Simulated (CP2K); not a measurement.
# UPBE-D2/TZVP-MOLOPT-PBE0-GTH (core potential, ngrids 4) run of SiCNF2 (SMILES N#C[Si](F)F)

Aim: the vertical ionisation energy of SiCNF2 at UPBE-D2/TZVP-MOLOPT-PBE0-GTH (core potential, ngrids 4), from 2 runs. 

Program for the calculation: CP2K 2026.2.

1 further run of the same task is left out (it didn't finish).

### 1 The structure to begin with

SiCNF2: 5 atoms, total charge 0, spin state doublet. As SMILES, `N#C[Si](F)F`. Geometry: relaxed at PBE0-D4/def2-TZVP.

Bond lengths: N1–C2 1.152 Å, C2–Si3 1.842 Å, Si3–F4 1.580 Å, Si3–F5 1.580 Å. Angles: N1–C2–Si3 172.4°, C2–Si3–F4 107.6°, C2–Si3–F5 107.6°, F4–Si3–F5 108.8°.

### 2 A single-point energy at UPBE-D2/TZVP-MOLOPT-PBE0-GTH (core potential, ngrids 4)

Input file qs.inp:

```
&GLOBAL
  PROJECT qs
  RUN_TYPE ENERGY
  PRINT_LEVEL MEDIUM
&END

&FORCE_EVAL
  METHOD QUICKSTEP
  &DFT
    BASIS_SET_FILE_NAME BASIS_MOLOPT_UZH
    POTENTIAL_FILE_NAME POTENTIAL_UZH
    CHARGE 0
    MULTIPLICITY 2
    UNRESTRICTED_KOHN_SHAM T
    &QS
      METHOD GAPW_XC
      EPS_DEFAULT 1.0E-10
    &END
    &MGRID
      CUTOFF 250
      REL_CUTOFF 40
      NGRIDS 4
    &END
    &POISSON
      PERIODIC NONE
      POISSON_SOLVER WAVELET
    &END
    &SCF
      SCF_GUESS ATOMIC
      EPS_SCF 1.0E-05
      MAX_SCF 40
      &OT ON
        MINIMIZER DIIS
        PRECONDITIONER FULL_ALL
      &END
      &OUTER_SCF
        EPS_SCF 1.0E-05
        MAX_SCF 2
      &END
    &END
    &XC
      &XC_FUNCTIONAL
        &GGA_X_PBE
        &END
        &GGA_C_PBE
        &END
      &END
      &VDW_POTENTIAL
        POTENTIAL_TYPE PAIR_POTENTIAL
        &PAIR_POTENTIAL
          TYPE DFTD2
          REFERENCE_FUNCTIONAL PBE
          R_CUTOFF 15
        &END
      &END
    &END
    &PRINT
      &MOMENTS
        PERIODIC F
        REFERENCE COM
        MAX_MOMENT 1
      &END
      &MO_CUBES
        NLUMO 2
        NHOMO -1
        WRITE_CUBE F
      &END
      &HIRSHFELD OFF
      &END
    &END
  &END
  &SUBSYS
    &CELL
      ABC [angstrom] 10.1 10.1 10.1
      PERIODIC NONE
    &END
    &COORD
      UNIT bohr
      N      2.6949384    -2.0858797     2.5781534
      C      1.4040665    -1.0703409     1.1480086
      Si    -0.3643392     0.4045904    -1.4617032
      F     -3.1286306    -0.7226313    -1.4314675
      F     -0.5119268     3.3351776    -0.9114149
    &END
    &TOPOLOGY
      &CENTER_COORDINATES
      &END
    &END
    &KIND N
      BASIS_SET TZVP-MOLOPT-PBE0-GTH-q5
      POTENTIAL GTH-PBE-q5
    &END
    &KIND C
      BASIS_SET TZVP-MOLOPT-PBE0-GTH-q4
      POTENTIAL GTH-PBE-q4
    &END
    &KIND Si
      BASIS_SET TZVP-MOLOPT-PBE0-GTH-q4
      POTENTIAL GTH-PBE-q4
    &END
    &KIND F
      BASIS_SET TZVP-MOLOPT-PBE0-GTH-q7
      POTENTIAL GTH-PBE-q7
    &END
  &END
&END
```

Started as:

```bash
$ OMP_NUM_THREADS=1 cp2k.psmp -i qs.inp > qs.out 2>&1
```

What it wrote:

```text
CP2K| version string:                                       CP2K version 2026.2
[...]
 GLOBAL| Method name                                                        CP2K
[...]
 GLOBAL| Run type                                                         ENERGY
[...]
 DFT| Spin unrestricted (spin-polarized) Kohn-Sham calculation               UKS
 DFT| Multiplicity                                                             2
[...]
 DFT| Charge                                                                   0
[...]
 FUNCTIONAL| GGA_X_PBE:
[...]
 FUNCTIONAL| GGA_C_PBE:
[...]
 QS| Method:                                                             GAPW_XC
[...]
 QS| Density cutoff [a.u.]:                                                125.0
[...]
 QS| Relative density cutoff [a.u.]:                                        20.0
[...]
                             - Atoms:                                          5
[...]
                             - Spherical basis functions:                     85
[...]
 Number of electrons:                                                         14
[...]
     1 OT DIIS     0.15E+00    1.6     0.10494578       -65.6992965278 -6.57E+01
[...]
    34 OT DIIS     0.15E+00    1.6     0.00000885       -68.0775135574 -5.44E-08
  *** SCF run converged in    34 steps ***
[...]
  Overlap energy of the core charge distribution:               0.00000758869820
  Self energy of the core charge distribution:               -177.14418418917413
  Core Hamiltonian energy:                                     49.82228461827641
  Hartree energy:                                              73.98898563666046
  Exchange-correlation energy:                                -12.51712425003779
  Dispersion energy:                                           -0.00178142813133
[...]
                     Mulliken Population Analysis
 #  Atom  Element  Kind  Atomic population (alpha,beta) Net charge  Spin moment
       1     N        1         2.654758     2.611470    -0.266228     0.043288
       2     C        2         1.980999     1.927367     0.091633     0.053632
       3     Si       3         2.031622     1.185201     0.783177     0.846422
       4     F        4         3.666292     3.638038    -0.304330     0.028254
       5     F        4         3.666329     3.637924    -0.304253     0.028405
 # Total charge and spin       14.000000    13.000000     0.000000     1.000000
[...]
  Dipole moment [Debye]
    X= -0.5809470E+00 Y=  0.6497906E+00 Z= -0.2144831E+01  Total=      2.3151736
[...]
 WARNING : did not converge in ot_eigensolver
 number of iterations          299  exceeded maximum
 current gradient / target gradient   2.2482481255042679E-005  /    1.0000000000000001E-005
[...]
 HOMO - LUMO gap [eV] :    4.693640
 ENERGY| Total FORCE_EVAL ( QS ) energy [hartree]            -68.077513557370978
[...]
```

Wall time 59 s (1 thread of Arm Neoverse V1, shared host); peak memory 0.62 GiB.

### 3 The singlet cation at the same level

Input file qs.inp:

```
&GLOBAL
 PROJECT qs
 RUN_TYPE ENERGY
 PRINT_LEVEL MEDIUM
&END GLOBAL

&FORCE_EVAL
 METHOD QS
 &DFT
  BASIS_SET_FILE_NAME BASIS_MOLOPT_UZH
  POTENTIAL_FILE_NAME POTENTIAL_UZH
  CHARGE 1
  &QS
   METHOD GAPW_XC
   EPS_DEFAULT 1.0E-10
  &END QS
  ! plane-wave cutoff in Ry
  &MGRID
   CUTOFF 250
   REL_CUTOFF 40
   NGRIDS 4
  &END MGRID
  ! no periodic images
  &POISSON
   PERIODIC NONE
   POISSON_SOLVER WAVELET
  &END POISSON
  ! self-consistent field
  &SCF
   SCF_GUESS ATOMIC
   EPS_SCF 1.0E-07
   MAX_SCF 40
   &OT
    MINIMIZER DIIS
    PRECONDITIONER FULL_ALL
   &END OT
   &OUTER_SCF
    EPS_SCF 1.0E-07
    MAX_SCF 10
   &END OUTER_SCF
  &END SCF
  ! functional
  &XC
   &XC_FUNCTIONAL
    &GGA_X_PBE
    &END GGA_X_PBE
    &GGA_C_PBE
    &END GGA_C_PBE
   &END XC_FUNCTIONAL
   &VDW_POTENTIAL
    POTENTIAL_TYPE PAIR_POTENTIAL
    &PAIR_POTENTIAL
     TYPE DFTD2
     REFERENCE_FUNCTIONAL PBE
     R_CUTOFF 15
    &END PAIR_POTENTIAL
   &END VDW_POTENTIAL
  &END XC
  &PRINT
   &MOMENTS
    PERIODIC F
    REFERENCE COM
    MAX_MOMENT 1
   &END MOMENTS
   &MO_CUBES
    NLUMO 5
    NHOMO -1
    WRITE_CUBE F
   &END MO_CUBES
   &HIRSHFELD OFF
   &END HIRSHFELD
  &END PRINT
 &END DFT
 &SUBSYS
  &CELL
   ABC 10.1 10.1 10.1
   PERIODIC NONE
  &END CELL
  &COORD
   UNIT bohr
   N      2.6949384    -2.0858797     2.5781534
   C      1.4040665    -1.0703409     1.1480086
   Si    -0.3643392     0.4045904    -1.4617032
   F     -3.1286306    -0.7226313    -1.4314675
   F     -0.5119268     3.3351776    -0.9114149
  &END COORD
  &TOPOLOGY
   &CENTER_COORDINATES
   &END CENTER_COORDINATES
  &END TOPOLOGY
  &KIND N
   BASIS_SET TZVP-MOLOPT-PBE0-GTH-q5
   POTENTIAL GTH-PBE-q5
  &END KIND
  &KIND C
   BASIS_SET TZVP-MOLOPT-PBE0-GTH-q4
   POTENTIAL GTH-PBE-q4
  &END KIND
  &KIND Si
   BASIS_SET TZVP-MOLOPT-PBE0-GTH-q4
   POTENTIAL GTH-PBE-q4
  &END KIND
  &KIND F
   BASIS_SET TZVP-MOLOPT-PBE0-GTH-q7
   POTENTIAL GTH-PBE-q7
  &END KIND
 &END SUBSYS
&END FORCE_EVAL
```

Started as:

```bash
$ OMP_NUM_THREADS=1 cp2k.psmp -i qs.inp -o qs.out
```

What it wrote, cut to the lines that bear on the results:

```text
CP2K| version string:                                       CP2K version 2026.2
[...]
 GLOBAL| Method name                                                        CP2K
[...]
 GLOBAL| Run type                                                         ENERGY
[...]
 DFT| Spin restricted Kohn-Sham (RKS) calculation                            RKS
 DFT| Multiplicity                                                             1
[...]
 DFT| Charge                                                                   1
[...]
 FUNCTIONAL| GGA_X_PBE:
[...]
 FUNCTIONAL| GGA_C_PBE:
[...]
 QS| Method:                                                             GAPW_XC
[...]
 QS| Density cutoff [a.u.]:                                                125.0
[...]
 QS| Relative density cutoff [a.u.]:                                        20.0
[...]
                             - Atoms:                                          5
[...]
                             - Spherical basis functions:                     85
[...]
 Number of electrons:                                                         26
[...]
     1 OT DIIS     0.15E+00    1.0     0.21672783       -65.1421879533 -6.51E+01
[...]
    14 OT DIIS     0.15E+00    0.9     0.00000007       -67.6982729340 -2.42E-12
  *** SCF run converged in    14 steps ***
[...]
  Overlap energy of the core charge distribution:               0.00000758869820
  Self energy of the core charge distribution:               -177.14418418917413
  Core Hamiltonian energy:                                     49.21085305212580
  Hartree energy:                                              74.60549392701228
  Exchange-correlation energy:                                -12.18869298944225
  Dispersion energy:                                           -0.00178142813133
[...]
                     Mulliken Population Analysis
 #  Atom  Element  Kind  Atomic population                           Net charge
       1     N        1          5.041744                             -0.041744
       2     C        2          3.808158                              0.191842
       3     Si       3          2.839599                              1.160401
       4     F        4          7.155360                             -0.155360
[...]
  Dipole moment [Debye]
    X=  0.1047392E+01 Y= -0.1969557E+00 Z= -0.3723000E+01  Total=      3.8725381
[...]
 HOMO - LUMO gap [eV] :    1.834365
 ENERGY| Total FORCE_EVAL ( QS ) energy [hartree]            -67.698272933959160
[...]
```

Run time: 50 s. Hardware: 1 thread of Arm Neoverse V1, shared host; peak memory 0.49 GiB.

### 4 Results

Level: UPBE-D2/TZVP-MOLOPT-PBE0-GTH (core potential, ngrids 4).

| quantity | value |
| --- | --- |
| doublet SiCNF2: total energy | -68.07751 Eh |
| doublet SiCNF2: dipole moment | 2.32 D |
| doublet SiCNF2: HOMO energy (highest over α and β) | -6.80 eV |
| doublet SiCNF2: LUMO energy (lowest over α and β) | -4.51 eV |
| doublet SiCNF2: dispersion energy | -4.68 kJ/mol |
| doublet SiCNF2: ⟨S²⟩ | 0.752 |
| singlet cation: total energy | -67.69827 Eh |
| singlet cation: HOMO energy | -15.33 eV |
| singlet cation: LUMO energy | -13.50 eV |
| singlet cation: HOMO–LUMO gap | 1.83 eV |
| singlet cation: dispersion energy | -4.68 kJ/mol |
| vertical ionisation energy (to the singlet cation) | 10.320 eV |

What this shows: Removing an electron at fixed nuclei costs 10.32 eV (996 kJ/mol). Only the singlet of the ionised species was computed; a triplet could lie lower.
